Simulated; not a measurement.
**Mg started in the widest void in fluorite CaF2, 97 atoms, charge 0**

Aim: the barrier for an atom's jump, from a relaxed start and a climbing-image band; single points by other levels frame it (PBEsol and HSE06).

Method: density functional theory, PAW datasets, plane waves.

### Step 1. Starting point

97 atoms (64 F, 32 Ca, 1 Mg); a = 10.843 Å, b = 10.843 Å, c = 10.843 Å, α = 90.00°, β = 90.00°, γ = 90.00°. All atoms were shaken off their sites by about 0.02 Å along each axis. Defect site 1: (0.500, 0.750, 0.500).

Steps to follow: (2) PBEsol relaxation at the single k point (¼, ¼, ¼), on 1 × NVIDIA GB200 with 8 threads of Arm Neoverse-V2; (3) HSE06 single point at the single k point (¼, ¼, ¼), on 1 × NVIDIA GB200 with 8 threads of Arm Neoverse-V2; (4) PBEsol band at the single k point (¼, ¼, ¼), on 1 × NVIDIA GB200 with 8 threads of Arm Neoverse-V2.

### Step 2. PBEsol relaxation in the fixed cell

Contents of in.yaml:

```yaml
crystal:
  lattice:
    - [10.842676, 0.000000, 0.000000]
    - [0.000000, 10.842676, 0.000000]
    - [0.000000, 0.000000, 10.842676]
  atoms:
    - { symbol: F, position: [0.375028, 0.122132, 0.126269] }
    - { symbol: F, position: [0.371442, 0.125121, 0.625007] }
    - { symbol: F, position: [0.375339, 0.624728, 0.124294] }
    - { symbol: F, position: [0.373244, 0.624436, 0.625430] }
    - { symbol: F, position: [0.878538, 0.126481, 0.126682] }
    - { symbol: F, position: [0.875756, 0.122652, 0.623375] }
    - { symbol: F, position: [0.873123, 0.621611, 0.122797] }
    - { symbol: F, position: [0.876249, 0.625291, 0.623986] }
    - { symbol: F, position: [0.127151, 0.373696, 0.125146] }
    - { symbol: F, position: [0.125424, 0.376511, 0.626120] }
    - { symbol: F, position: [0.126179, 0.876172, 0.123365] }
    - { symbol: F, position: [0.127228, 0.874294, 0.626453] }
    - { symbol: F, position: [0.621990, 0.375979, 0.125255] }
    - { symbol: F, position: [0.622109, 0.375654, 0.623634] }
    - { symbol: F, position: [0.627819, 0.877466, 0.124662] }
    - { symbol: F, position: [0.629233, 0.873027, 0.623488] }
    - { symbol: F, position: [0.126955, 0.126630, 0.375300] }
    - { symbol: F, position: [0.125001, 0.121473, 0.873478] }
    - { symbol: F, position: [0.127765, 0.625041, 0.375477] }
    - { symbol: F, position: [0.125302, 0.625304, 0.876094] }
    - { symbol: F, position: [0.622487, 0.124074, 0.375325] }
    - { symbol: F, position: [0.624927, 0.126458, 0.872662] }
    - { symbol: F, position: [0.625998, 0.622418, 0.375958] }
    - { symbol: F, position: [0.624422, 0.626001, 0.878204] }
    - { symbol: F, position: [0.123201, 0.124882, 0.122347] }
    - { symbol: F, position: [0.124595, 0.127862, 0.624226] }
    - { symbol: F, position: [0.125057, 0.627382, 0.128172] }
    - { symbol: F, position: [0.124596, 0.625075, 0.627364] }
    - { symbol: F, position: [0.624096, 0.125327, 0.123207] }
    - { symbol: F, position: [0.624347, 0.122614, 0.626167] }
    - { symbol: F, position: [0.623682, 0.626553, 0.125918] }
    - { symbol: F, position: [0.622723, 0.626320, 0.622609] }
    - { symbol: F, position: [0.374045, 0.374399, 0.375328] }
    - { symbol: F, position: [0.374203, 0.375510, 0.871448] }
    - { symbol: F, position: [0.375813, 0.875583, 0.370926] }
    - { symbol: F, position: [0.373867, 0.873105, 0.872984] }
    - { symbol: F, position: [0.873866, 0.378542, 0.375509] }
    - { symbol: F, position: [0.876040, 0.375285, 0.876337] }
    - { symbol: F, position: [0.872913, 0.878523, 0.375766] }
    - { symbol: F, position: [0.874716, 0.874495, 0.871971] }
    - { symbol: F, position: [0.373131, 0.376261, 0.125912] }
    - { symbol: F, position: [0.375345, 0.377418, 0.624183] }
    - { symbol: F, position: [0.374069, 0.875319, 0.125413] }
    - { symbol: F, position: [0.379627, 0.874321, 0.626609] }
    - { symbol: F, position: [0.872692, 0.378003, 0.124079] }
    - { symbol: F, position: [0.872922, 0.374176, 0.624667] }
    - { symbol: F, position: [0.874206, 0.874154, 0.127398] }
    - { symbol: F, position: [0.875220, 0.874608, 0.626506] }
    - { symbol: F, position: [0.374883, 0.123430, 0.375288] }
    - { symbol: F, position: [0.373885, 0.123466, 0.874360] }
    - { symbol: F, position: [0.372923, 0.627544, 0.373310] }
    - { symbol: F, position: [0.374350, 0.625201, 0.872324] }
    - { symbol: F, position: [0.876684, 0.123326, 0.374664] }
    - { symbol: F, position: [0.874789, 0.127239, 0.874141] }
    - { symbol: F, position: [0.874635, 0.621926, 0.373050] }
    - { symbol: F, position: [0.875345, 0.625809, 0.874574] }
    - { symbol: F, position: [0.124912, 0.375829, 0.375723] }
    - { symbol: F, position: [0.122950, 0.375243, 0.874046] }
    - { symbol: F, position: [0.125984, 0.870191, 0.371296] }
    - { symbol: F, position: [0.125716, 0.873333, 0.872021] }
    - { symbol: F, position: [0.623907, 0.376246, 0.374257] }
    - { symbol: F, position: [0.624161, 0.376775, 0.874837] }
    - { symbol: F, position: [0.626294, 0.873779, 0.375130] }
    - { symbol: F, position: [0.630253, 0.878388, 0.875956] }
    - { symbol: Ca, position: [0.000401, 0.997800, 0.002259] }
    - { symbol: Ca, position: [0.001218, 0.997975, 0.503078] }
    - { symbol: Ca, position: [0.000651, 0.497253, 0.998826] }
    - { symbol: Ca, position: [0.001413, 0.500726, 0.501264] }
    - { symbol: Ca, position: [0.498794, 0.000440, 0.994751] }
    - { symbol: Ca, position: [0.498920, 0.999710, 0.498911] }
    - { symbol: Ca, position: [0.499618, 0.498988, 0.996460] }
    - { symbol: Ca, position: [0.502892, 0.500621, 0.501192] }
    - { symbol: Ca, position: [0.246957, 0.251205, 0.999503] }
    - { symbol: Ca, position: [0.248097, 0.249098, 0.503117] }
    - { symbol: Ca, position: [0.252344, 0.749579, 0.000390] }
    - { symbol: Ca, position: [0.248758, 0.748529, 0.498252] }
    - { symbol: Ca, position: [0.752545, 0.248483, 0.000800] }
    - { symbol: Ca, position: [0.750049, 0.251239, 0.498131] }
    - { symbol: Ca, position: [0.752189, 0.751365, 0.002224] }
    - { symbol: Ca, position: [0.750532, 0.748060, 0.499230] }
    - { symbol: Ca, position: [0.251902, 0.004695, 0.247453] }
    - { symbol: Ca, position: [0.249072, 0.000313, 0.751242] }
    - { symbol: Ca, position: [0.249378, 0.503750, 0.248543] }
    - { symbol: Ca, position: [0.248256, 0.500265, 0.748424] }
    - { symbol: Ca, position: [0.748434, 0.004110, 0.249680] }
    - { symbol: Ca, position: [0.746588, 0.999755, 0.748284] }
    - { symbol: Ca, position: [0.747149, 0.500739, 0.252130] }
    - { symbol: Ca, position: [0.750218, 0.502095, 0.749774] }
    - { symbol: Ca, position: [0.000431, 0.250002, 0.248973] }
    - { symbol: Ca, position: [0.999224, 0.248387, 0.751333] }
    - { symbol: Ca, position: [0.000547, 0.750173, 0.248924] }
    - { symbol: Ca, position: [0.999265, 0.750476, 0.751585] }
    - { symbol: Ca, position: [0.502253, 0.251980, 0.249008] }
    - { symbol: Ca, position: [0.499279, 0.251836, 0.749731] }
    - { symbol: Ca, position: [0.496309, 0.751074, 0.251707] }
    - { symbol: Ca, position: [0.501907, 0.751175, 0.749478] }
    - { symbol: Mg, position: [0.500183, 0.751061, 0.500099] }
  symmetry: { detect: false }
kpoints:
  mp_grid: { grid: [1, 1, 1], shift: [0.25, 0.25, 0.25] }
hamiltonian:
  xc: pbesol
scf:
  occupations: { method: fermi_dirac, width: 0.01 }
relax:
  f_tol: 0.03
  max_steps: 80
  escape_saddle: false
  adjacent_minimum: "off"
output:
  forces: true
  eigenvalues: true
  populations: true
```

Command:

```console
dft run in.yaml --threads 8 --pin off --max-ram 118750MiB --runs-dir r --events-out ev --progress --plain --backend cuda --devices 0, --max-vram 170GiB
```

The log of this run was not kept. Its report gave:

```csv
item,value
plane waves,24885
k points,1
bands,486
electrons,778
SCF iterations of the last step,5
free energy (eV),-110735.0630
E at zero smearing (eV),-110735.0630
Fermi energy (eV),10.511
largest force (eV/Å),0.005 on atom 16
```

Wall time 8.3 s (1 × NVIDIA GB200 with 8 threads of Arm Neoverse-V2, shared host); peak host memory 2 GiB.

Step by step:

```csv
accepted step,energy change (eV),largest force component (eV/Å),SCF cycles
1,0.000,1.599,8
2,-1.091,0.508,7
3,-1.456,0.199,7
4,-1.496,0.184,6
5,-1.598,0.112,7
6,-1.610,0.288,6
7,-1.619,0.053,5
8,-1.621,0.038,6
9,-1.621,0.005,5
```

Largest shifts, less the median shift:

```csv
atom,shift (Å),dx,dy,dz
Mg97,0.556,-0.001,-0.007,0.556
Ca96,0.516,-0.021,-0.009,0.515
F16,0.248,-0.097,-0.010,0.228
F32,0.242,-0.011,0.042,0.238
F35,0.241,-0.174,0.165,0.026
F63,0.239,0.152,0.183,-0.020
F51,0.238,-0.144,-0.189,0.000
F4,0.224,0.071,0.046,0.208
```

Distances from the placed atom Mg97:

```csv
atom,before (Å),after (Å),own shift (Å)
F44,2.319,2.112,0.173
F16,2.344,2.112,0.223
F32,2.315,2.112,0.214
F4,2.372,2.113,0.198
Ca96,2.704,2.663,0.488
F63,2.340,2.890,0.240
F23,2.370,2.890,0.213
F35,2.367,2.890,0.239
```

At the single k point (¼, ¼, ¼) the filled levels end at 9.759 eV and the empty ones begin at 11.262 eV, a spacing of 1.50 eV.

[end of part 1 of 2]
